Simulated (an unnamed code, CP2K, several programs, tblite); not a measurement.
Energy against volume for AgYTe2 as one 4-atom ordering (R-3m) on the rocksalt lattice, at fixed shape and fractional coordinates, computed by several methods (PBE and r2SCAN, where shown, with plane waves in the unnamed code); the cell shown is that of r2SCAN. With free coordinates or axes held, a curve is too stiff, and on another method's shape its minimum isn't the method's own volume. It is trigonal, R-3m (No. 166); conventional cell a = 4.398 Å, c = 21.017 Å, 29.34 Å³ an atom. Ag is surrounded by 6 Te at 3.07 Å; Y is surrounded by 6 Te at 3.10 Å; Te is surrounded by 3 Ag at 3.07 Å and 3 Y at 3.10 Å. (Calculated; spin-unpolarised; the phase may be known or hypothetical.) Energies count from each curve's lowest point; fits are third-order Birch-Murnaghan.

```yaml
crystal:
  lattice:
    - [2.19896, 1.26957, 7.00552]
    - [-2.19896, 1.26957, 7.00552]
    - [0.00000, -2.53913, 7.00552]
  atoms:
    - { symbol: Ag, position: [0.00000, 0.00000, 0.00000] }
    - { symbol: Y, position: [0.50000, 0.50000, 0.50000] }
    - { symbol: Te, position: [0.25107, 0.25107, 0.25107] }
    - { symbol: Te, position: [0.74893, 0.74893, 0.74893] }
```

PBE, on the shape of its own relaxed cell:

| V (Å³/atom) | E (meV/atom) |
| --- | --- |
| 27.695 | 19.09 |
| 28.578 | 4.49 |
| 29.462 | 0.00 |
| 30.346 | 4.07 |
| 31.230 | 15.41 |

V₀ = 29.46 Å³ an atom and B₀ = 52 GPa.

GFN1-xTB (tblite), on the shape of the cell shown, as a cluster of 108 atoms at the zone centre:
```csv
V (Å³/atom),E (meV/atom)
25.816,0.00
27.576,136.24
29.336,292.25
31.096,458.55
32.857,629.39
```
The lowest point is an end point, so the minimum isn't bracketed.

r2SCAN, on the shape of its own relaxed cell:
```
V (Å³/atom)  E (meV/atom)
     27.576         20.28
     28.456          4.76
     29.336          0.00
     30.216          4.37
     31.096         16.50
```
V₀ = 29.33 Å³ an atom and B₀ = 55 GPa.

Task: PBE/SZV (CP2K), on the shape of the cell shown, gives
```csv
V (Å³/atom),E (meV/atom)
25.816,130.93
27.576,37.06
29.336,0.00
31.096,3.68
32.857,36.50
```
What equilibrium volume and bulk modulus follow?

Result: V₀ = 30.01 Å³ an atom and B₀ = 55 GPa.

light PBE (260 eV, its own mesh), on the shape of the cell shown:

| V (Å³/atom) | E (meV/atom) |
| --- | --- |
| 26.989 | 39.37 |
| 28.163 | 6.79 |
| 29.336 | 0.28 |
| 30.510 | 0.00 |
| 31.683 | 12.87 |
| 32.857 | 52.06 |

The points scatter about a smooth fit, as a low cutoff and a light mesh can make them, so no fit is quoted.

Wall time of the runs, where recorded: PBE single point in the unnamed code (11 runs, 4 atoms), 0.85 to 3.5 s each on 2 threads; r2SCAN single point in the unnamed code (5 runs, 4 atoms), 7.6 to 8.4 s each on 2 threads. They ran on Arm Neoverse V2. Each time covers all that its run computed. The hosts were shared, so the times are rough. The unnamed code was a development build.
